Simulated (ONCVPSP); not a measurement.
# An ONCV potential for O, from input to tests

Aim: build the potential from the settings below, then test how well it stands in for the atom: other configurations, scattering, ghost states and the plane-wave cutoff that it needs.

Program: ONCVPSP 4.0.1. Reference atom: PBE, scalar-relativistic, spherical and spin-unpolarised. All values are calculated.

## 1. Settings

The settings as typed:

```
element                 : oxygen (O, Z = 8)
type                    : optimised norm-conserving Vanderbilt (ONCV)
frozen core             : [He]
valence charge          : 6
reference configuration : 2s2 2p4
partial waves           : 2s: rc 0.90 bohr, ncon 4, nbas 7, qcut 6.7 1/bohr, 2 projectors, debl 1 Ha; 2p: rc 1.50 bohr, ncon 3, nbas 7, qcut 9.5 1/bohr, 1 projector; d scattering state at 0.3 Ha: rc 1.15 bohr, ncon 5, nbas 9, qcut 8.8 1/bohr, 3 projectors, debl 0.4 Ha
local potential         : polynomial inside 0.60 bohr (lpopt 4, dvloc0 4 Ha)
core correction         : Teter function fitted to the true core (icmod 2), fcfact 0.7
```

The outer shells as boxes (Hund's rule for the drawing; the calculation is spin-unpolarised):

```
[He] core
2s [↑↓]
2p [↑↓][↑ ][↑ ]
```

An earlier all-electron run gives the scale for the radii.

All-electron outer shells of the reference configuration (PBE, scalar-relativistic, ld1.x):

| shell | level (eV) | outermost node (bohr) | outermost maximum (bohr) |
| --- | --- | --- | --- |
| 1s | -514.70 | – | 0.13 |
| 2s | -23.96 | 0.28 | 0.87 |
| 2p | -9.03 | – | 0.82 |

## 2. Generating the potential

O.dat

```
# ATOM AND REFERENCE CONFIGURATION
# atsym  z   nc   nv     iexc    psfile
  O 8.00    1    2        4      upf
#
#   n    l    f
    1    0    2.00
    2    0    2.00
    2    1    4.00
#
# PSEUDOPOTENTIAL AND OPTIMIZATION
# lmax
    2
#
#   l,   rc,      ep,       ncon, nbas, qcut
    0    0.90    0.00    4    7    6.70
    1    1.50    0.00    3    7    9.50
    2    1.15    0.30    5    9    8.80
#
# LOCAL POTENTIAL
# lloc, lpopt,  rc(5),   dvloc0
    4    4    0.60    4.00
#
# VANDERBILT-KLEINMAN-BYLANDER PROJECTORs
# l, nproj, debl
    0    2    1.00
    1    1    1.70
    2    3    0.40
#
# MODEL CORE CHARGE
# icmod, fcfact, rcfact
    2    0.70    1.00
#
# LOG DERIVATIVE ANALYSIS
# epsh1, epsh2, depsh
   -2.00    5.00    0.02
#
# OUTPUT GRID
# rlmax, drl
    6.00    0.01
#
# TEST CONFIGURATIONS
# ncnf
    4
# nvcnf
#   n    l    f
    2
    2    0    2.00
    2    1    3.00
#
    2
    2    0    2.00
    2    1    2.00
#
    2
    2    0    2.00
    2    1    1.00
#
    2
    2    0    1.00
    2    1    4.00
#
```

The run is started by

```
oncvpsp.x < O.dat > O.out
```

What the program wrote to O.out (without the consistency checks and plot data):

```text
ONCVPSP  (Optimized Norm-Conservinng Vanderbilt PSeudopotential)
scalar-relativistic version 4.0.1

#   n    l    f        energy (Ha)
    1    0    2.00    -1.8914769E+01
    2    0    2.00    -8.8057190E-01
    2    1    4.00    -3.3186936E-01

Reference configufation results
  iterations    20
  all-electron total energy (Ha)   -7.50018258D+01

Begin loop to  construct optimized pseudo wave functions
and semi-local pseudopoentials for all angular momenta

   Wellstate for l =  0  n =  3
     eigenvalue =   0.1194
     asymptotic potential =   0.6194
     half-point radius =  6.9581

Calculating optimized projector #   1

 for l=   0

    Fraction of norm inside rc  0.366182
    Optimizing pswf for qcut=   6.70 a_B^-1,  ecut=  22.44 Ha
    Residual kinetic energy error=  9.88D-03 Ha

    Energy error per electron        Cutoff
         Ha          eV             Ha
         0.01000     0.27211       22.25
         0.00100     0.02721      113.52
         0.00010     0.00272      148.22
         0.00001     0.00027      191.99

Calculating optimized projector #   2

 for l=   0

    Fraction of norm inside rc  0.031471
    Optimizing pswf for qcut=   6.70 a_B^-1,  ecut=  22.44 Ha
    Residual kinetic energy error=  1.10D-03 Ha

    Energy error per electron        Cutoff
         Ha          eV             Ha
         0.01000     0.27211        4.09
         0.00100     0.02721       22.83
         0.00010     0.00272       62.77
         0.00001     0.00027      185.06

Calculating optimized projector #   1

 for l=   1

    Fraction of norm inside rc  0.708742
    Optimizing pswf for qcut=   9.51 a_B^-1,  ecut=  45.23 Ha
    Residual kinetic energy error=  2.43D-07 Ha

    Energy error per electron        Cutoff
         Ha          eV             Ha
         0.01000     0.27211       22.53
         0.00100     0.02721       29.29
         0.00010     0.00272       34.72
         0.00001     0.00027       38.99

   Wellstate for l =  2  n =  3
     eigenvalue =   0.3000
     asymptotic potential =   0.8000
     half-point radius =  7.6464

   Wellstate for l =  2  n =  4
     eigenvalue =   0.7000
     asymptotic potential =   1.2000
     half-point radius =  7.2009

   Wellstate for l =  2  n =  5
     eigenvalue =   1.1000
     asymptotic potential =   1.6000
     half-point radius =  7.4078

Calculating optimized projector #   1

 for l=   2

    Fraction of norm inside rc  0.001620
    Optimizing pswf for qcut=   8.81 a_B^-1,  ecut=  38.80 Ha
    Residual kinetic energy error=  4.05D-07 Ha

    Energy error per electron        Cutoff
         Ha          eV             Ha
         0.01000     0.27211        1.05
         0.00100     0.02721        4.25
         0.00010     0.00272       12.21
         0.00001     0.00027       23.47

Calculating optimized projector #   2

 for l=   2

    Fraction of norm inside rc  0.007498
    Optimizing pswf for qcut=   8.81 a_B^-1,  ecut=  38.80 Ha
    Residual kinetic energy error=  2.03D-06 Ha

    Energy error per electron        Cutoff
         Ha          eV             Ha
         0.01000     0.27211        3.13
         0.00100     0.02721        9.76
         0.00010     0.00272       20.66
         0.00001     0.00027       31.93

Calculating optimized projector #   3

 for l=   2

    Fraction of norm inside rc  0.014140
    Optimizing pswf for qcut=   8.81 a_B^-1,  ecut=  38.80 Ha
    Residual kinetic energy error=  5.24D-06 Ha

    Energy error per electron        Cutoff
         Ha          eV             Ha
         0.01000     0.27211        5.04
         0.00100     0.02721       13.37
         0.00010     0.00272       25.03
         0.00001     0.00027       35.97

Construct Vanderbilt / Kleinmman-Bylander projectors

B matrix Hermiticity error, ll=   0
   1   2    3.1834E-05

  Orthonormal projector coefficients  1.5391E+02  6.4151E+00

B matrix Hermiticity error, ll=   2
   1   2    1.5930E-07
   1   3   -4.7693E-07
   2   3    5.5631E-07

  Orthonormal projector coefficients -1.7998E+02 -3.1227E+00 -6.7586E-01

Model core correction analysis
  based on d2Exc/dn_idn_j

d2excae - all-electron derivatives

   -5.340139D-02   -4.550065D-02
   -4.550282D-02   -4.343596D-02

d2excps - pseudofunction derivatives with no core correction

   -5.209269D-02   -4.729847D-02
   -4.729988D-02   -4.500352D-02

rms 2nd derivative error    1.630301E-03

amplitude prefactor, scale prefactor
   10.9004    1.1947

d2excps - pseudofunction derivatives with core correction

   -5.103195D-02   -4.726035D-02
   -4.726143D-02   -4.525557D-02

rms 2nd derivative error    1.943864E-03

Pseudoatom total energy  -15.705503

Diagnostic tests using Vanderbilt-Kleinman-Bylander pseudopotentials
  1 or more projectors used as specified by nproj input data

   l    rcore       rmatch      e in        delta e   norm test  slope test

   0   0.9004558   0.9277956  -0.8805719  -0.0000182   1.0000487   1.0001368
   0   0.9004558   0.9277956   0.1194281   0.0000044   1.0001516   1.0001516

   1   1.5062212   1.5519534  -0.3318694  -0.0000084   0.9999968   0.9999932

   2   1.1507464   1.1856856   0.3000000   0.0000557   1.0000641   1.0000641
   2   1.1507464   1.1856856   0.7000000   0.0000494   1.0000708   1.0000708
   2   1.1507464   1.1856856   1.1000000   0.0000460   1.0000797   1.0000797

 Testing for bound ghosts
   n   l    E NL Schr. Eq   E Basis Diag.   E Cutoff

   1   0       -0.880590       -0.840095    230.26

   2   1       -0.331878       -0.328113     67.93

       2                       -1.653662    415.72  WARNING - GHOST(-)

 Testing for highly-localized positive-energy ghosts
       l    <radius>/rc     E Basis Diag.   E Cutoff

       0        0.293969      288.159899    230.26  WARNING - GHOST(+)

       2        0.914439       71.810967    415.72  WARNING - GHOST(+)

       2        0.958594      135.990091    415.72  WARNING - GHOST(+)

Test configuration 0

   n   l     f        eae           eps        diff
   1   0  2.0000  -18.91476935
   2   0  2.0000   -0.88057190   -0.88059012   -1.82D-05
   2   1  4.0000   -0.33186936   -0.33187780   -8.44D-06

    Total energies and differences
      AE_ref= -7.50018258D+01  AE_tst= -7.50018258D+01  dif=  0.00D+00
      PS_ref= -1.57055028D+01  PS_tst= -1.57055028D+01  dif=  6.22D-14
      PSP excitation error= -6.22D-14

Test configuration 1

   n   l     f        eae           eps        diff
   1   0  2.0000  -19.60819054
   2   0  2.0000   -1.45761465   -1.45853896   -9.24D-04
   2   1  3.0000   -0.89851879   -0.89646393    2.05D-03

    Total energies and differences
      AE_ref= -7.50018258D+01  AE_tst= -7.43980121D+01  dif=  6.04D-01
      PS_ref= -1.57055028D+01  PS_tst= -1.51023060D+01  dif=  6.03D-01
      PSP excitation error=  6.17D-04

Test configuration 2

   n   l     f        eae           eps        diff
   1   0  2.0000  -20.49678569
   2   0  2.0000   -2.14418580   -2.14293123    1.25D-03
   2   1  2.0000   -1.58911092   -1.57711077    1.20D-02

    Total energies and differences
      AE_ref= -7.50018258D+01  AE_tst= -7.31637494D+01  dif=  1.84D+00
      PS_ref= -1.57055028D+01  PS_tst= -1.38740630D+01  dif=  1.83D+00
      PSP excitation error=  6.64D-03

Test configuration 3

   n   l     f        eae           eps        diff
   1   0  2.0000  -21.56493167
   2   0  2.0000   -2.92121457   -2.90964626    1.16D-02
   2   1  1.0000   -2.38713604   -2.34916214    3.80D-02

    Total energies and differences
      AE_ref= -7.50018258D+01  AE_tst= -7.11841145D+01  dif=  3.82D+00
      PS_ref= -1.57055028D+01  PS_tst= -1.19176290D+01  dif=  3.79D+00
      PSP excitation error=  2.98D-02

Test configuration 4

   n   l     f        eae           eps        diff
   1   0  2.0000  -19.61220693
   2   0  1.0000   -1.46270236   -1.46670045   -4.00D-03
   2   1  4.0000   -0.90252812   -0.90491668   -2.39D-03

    Total energies and differences
      AE_ref= -7.50018258D+01  AE_tst= -7.38383737D+01  dif=  1.16D+00
      PS_ref= -1.57055028D+01  PS_tst= -1.45403736D+01  dif=  1.17D+00
      PSP excitation error= -1.68D-03
```

Run time: 2.7 s. Hardware: 1 thread, shared host.

All-electron and pseudo partial waves u(r) = r·R(r), from the program's wave files:

| r (bohr) | 2p AE | 2p PS | 2s AE | 2s PS |
| --- | --- | --- | --- | --- |
| 0.075 | 0.0639 | 0.0247 | -0.3996 | 0.0818 |
| 0.150 | 0.1942 | 0.0951 | -0.3698 | 0.1713 |
| 0.225 | 0.3381 | 0.2023 | -0.1684 | 0.2688 |
| 0.300 | 0.4714 | 0.3327 | 0.0804 | 0.3687 |
| 0.375 | 0.5846 | 0.4712 | 0.3189 | 0.4681 |
| 0.450 | 0.6753 | 0.6031 | 0.5228 | 0.5702 |
| 0.525 | 0.7444 | 0.7163 | 0.6846 | 0.6777 |
| 0.600 | 0.7936 | 0.8035 | 0.8047 | 0.7839 |
| 0.675 | 0.8250 | 0.8614 | 0.8867 | 0.8732 |
| 0.750 | 0.8416 | 0.8914 | 0.9363 | 0.9322 |
| 0.825 | 0.8460 | 0.8978 | 0.9595 | 0.9591 |
| 0.900 | 0.8408 | 0.8863 | 0.9617 | 0.9617 |
| 0.975 | 0.8281 | 0.8631 | 0.9479 | 0.9479 |
| 1.050 | 0.8096 | 0.8335 | 0.9222 | 0.9221 |
| 1.125 | 0.7870 | 0.8012 | 0.8880 | 0.8879 |
| 1.200 | 0.7614 | 0.7686 | 0.8479 | 0.8479 |
| 1.275 | 0.7338 | 0.7367 | 0.8042 | 0.8042 |
| 1.350 | 0.7049 | 0.7057 | 0.7585 | 0.7585 |
| 1.425 | 0.6753 | 0.6755 | 0.7121 | 0.7120 |
| 1.500 | 0.6456 | 0.6456 | 0.6658 | 0.6658 |
| 1.575 | 0.6160 | 0.6160 | 0.6205 | 0.6205 |
| 1.650 | 0.5868 | 0.5868 | 0.5766 | 0.5766 |
| 1.725 | 0.5582 | 0.5582 | 0.5345 | 0.5345 |
| 1.800 | 0.5304 | 0.5304 | 0.4945 | 0.4945 |
| 1.875 | 0.5035 | 0.5035 | 0.4566 | 0.4565 |
| 1.950 | 0.4775 | 0.4775 | 0.4209 | 0.4208 |

Densities times 4π (e/bohr³); a dash where the program caps the true core:

| r (bohr) | pseudo valence | true core | model core |
| --- | --- | --- | --- |
| 0.075 | 2.81 | – | 97.38 |
| 0.225 | 6.085 | – | 49.65 |
| 0.375 | 9.432 | 12.08 | 11.64 |
| 0.525 | 10.78 | 1.37 | 0.8911 |
| 0.675 | 9.862 | 0.1621 | 0.002076 |
| 0.825 | 7.441 | 0.01979 | 0.001367 |
| 0.975 | 5.025 | 0.00247 | 6.038e-05 |
| 1.125 | 3.275 | 0.0003153 | 1.002e-05 |
| 1.275 | 2.132 | 4.111e-05 | 9.888e-06 |
| 1.425 | 1.398 | 5.387e-06 | 0 |
| 1.575 | 0.9224 | 7.538e-07 | 0 |
| 1.725 | 0.6109 | 1e-07 | 0 |
| 1.875 | 0.407 | 0 | 0 |

## 3. The configuration tests of the same run

Energies count from the reference configuration 2s2 2p4; the error is all-electron less pseudo.

| valence configuration | charge | ΔE all-electron (eV) | error AE − PS (meV) |
| --- | --- | --- | --- |
| 2s2 2p3 | +1 | 16.431 | +17 |
| 2s2 2p2 | +2 | 50.017 | +181 |
| 2s2 2p1 | +3 | 103.884 | +811 |
| 2s1 2p4 | +1 | 31.659 | -46 |

## 4. Does it scatter like the atom?

Taken from the files of the generation run. The phase is arctan(r·R′/R) of the radial function R, unwrapped, with energies in Ha. A pole is an energy at which the radial function vanishes at the test radius. The pseudo phase is shifted by a multiple of π to meet the all-electron one at the reference energy. Levels narrower than the energy grid can be missing from the poles. The last column is the largest difference on the grid between −0.5 and +0.5 Ha.

```tsv
channel	radius (bohr)	reference (Ha)	poles AE	poles PS	window around the reference with phases within 0.05 rad (Ha)	largest difference near zero (rad)
s	0.91	-0.88	none	none	the whole range	0.000
p	1.52	-0.33	0.43	0.44	below 1.7	0.004
d	1.16	0.30	none	-1.79	above -1.8	0.000
```

Phases (rad) along the scan:

| E (Ha) | p AE | p PS | s AE | s PS |
| --- | --- | --- | --- | --- |
| -1.98 | 0.986 | 0.989 | -0.372 | -0.372 |
| -1.62 | 0.837 | 0.841 | -0.546 | -0.546 |
| -1.26 | 0.551 | 0.557 | -0.701 | -0.701 |
| -0.90 | -0.044 | -0.038 | -0.832 | -0.832 |
| -0.54 | -0.804 | -0.803 | -0.943 | -0.943 |
| -0.18 | -1.244 | -1.244 | -1.035 | -1.035 |
| 0.18 | -1.468 | -1.466 | -1.112 | -1.112 |
| 0.54 | -1.611 | -1.605 | -1.177 | -1.177 |
| 0.90 | -1.724 | -1.712 | -1.232 | -1.232 |
| 1.26 | -1.837 | -1.814 | -1.280 | -1.280 |
| 1.62 | -1.973 | -1.929 | -1.321 | -1.321 |
| 1.98 | -2.171 | -2.083 | -1.357 | -1.357 |
| 2.34 | -2.508 | -2.317 | -1.389 | -1.389 |
| 2.70 | -3.070 | -2.707 | -1.418 | -1.418 |
| 3.06 | -3.668 | -3.261 | -1.444 | -1.444 |
| 3.42 | -4.042 | -3.756 | -1.467 | -1.467 |
| 3.78 | -4.248 | -4.061 | -1.489 | -1.489 |
| 4.14 | -4.373 | -4.240 | -1.510 | -1.510 |
| 4.50 | -4.455 | -4.354 | -1.529 | -1.529 |
| 4.86 | -4.515 | -4.432 | -1.547 | -1.547 |

## 5. Convergence and ghost test

Read off the output, the cutoffs (Ha) at which the residual kinetic energy of the hardest occupied pseudo-wave falls to 1 and 0.1 mHa per electron: 114 Ha and 148 Ha.

The program's own ghost test: GHOST(-) flagged for d at -45.0 eV; GHOST(+) flagged for s at 7841.2 eV, d at 1954.1 eV, d at 3700.5 eV.

Cutoff (Ha) at which the first wave of each channel reaches a given error (Ha per electron):

| error | s | p | d |
| --- | --- | --- | --- |
| 1.0e-02 | 22.2 | 22.5 | 1.1 |
| 3.2e-03 | 51.6 | 26.1 | 2.1 |
| 1.0e-03 | 113.5 | 29.3 | 4.3 |
| 3.2e-04 | 134.3 | 32.2 | 7.6 |
| 1.0e-04 | 148.2 | 34.7 | 12.2 |
| 3.2e-05 | 159.8 | 37.0 | 17.7 |
| 1.0e-05 | 192.0 | 39.0 | 23.5 |

## 6. What came out

| quantity | value |
| --- | --- |
| cutoffs for 1 and 0.1 mHa per electron, occupied waves | 114 Ha and 148 Ha |
| bound ghosts | d at -45.00 eV |
| GHOST(+) flags | d at 1954 eV, d at 3700 eV (1 near or above the test basis's cutoff) |
| largest test error (AE − PS) | +811 meV, for 2s2 2p1 |
| largest phase difference near zero energy, channels read | 0.004 rad |
| rms error of d²Exc/dn², without and with the model core | 1.63 and 1.94 mHa |

It has a bound ghost (d), a state that the atom doesn't have, and that rules the file out. The worst unpolarised test, 2s2 2p1, is off by 811 meV on 103.9 eV; by total energies transferability rates as poor. That test lies far up in energy; among those under 40 eV, nearer to bonding, the largest error is 46 meV. It counts as very hard, with 114 Ha needed at the looser tolerance. At the looser tolerance the 2s wave is the slowest; 2p needs 29 Ha. Near zero energy the phases of the channels with partial waves agree within 0.004 rad. The pseudo curves have a pole with no partner nearby in the atom's: d at -1.79 Ha. The program also flags highly localised states, GHOST(+) (d).
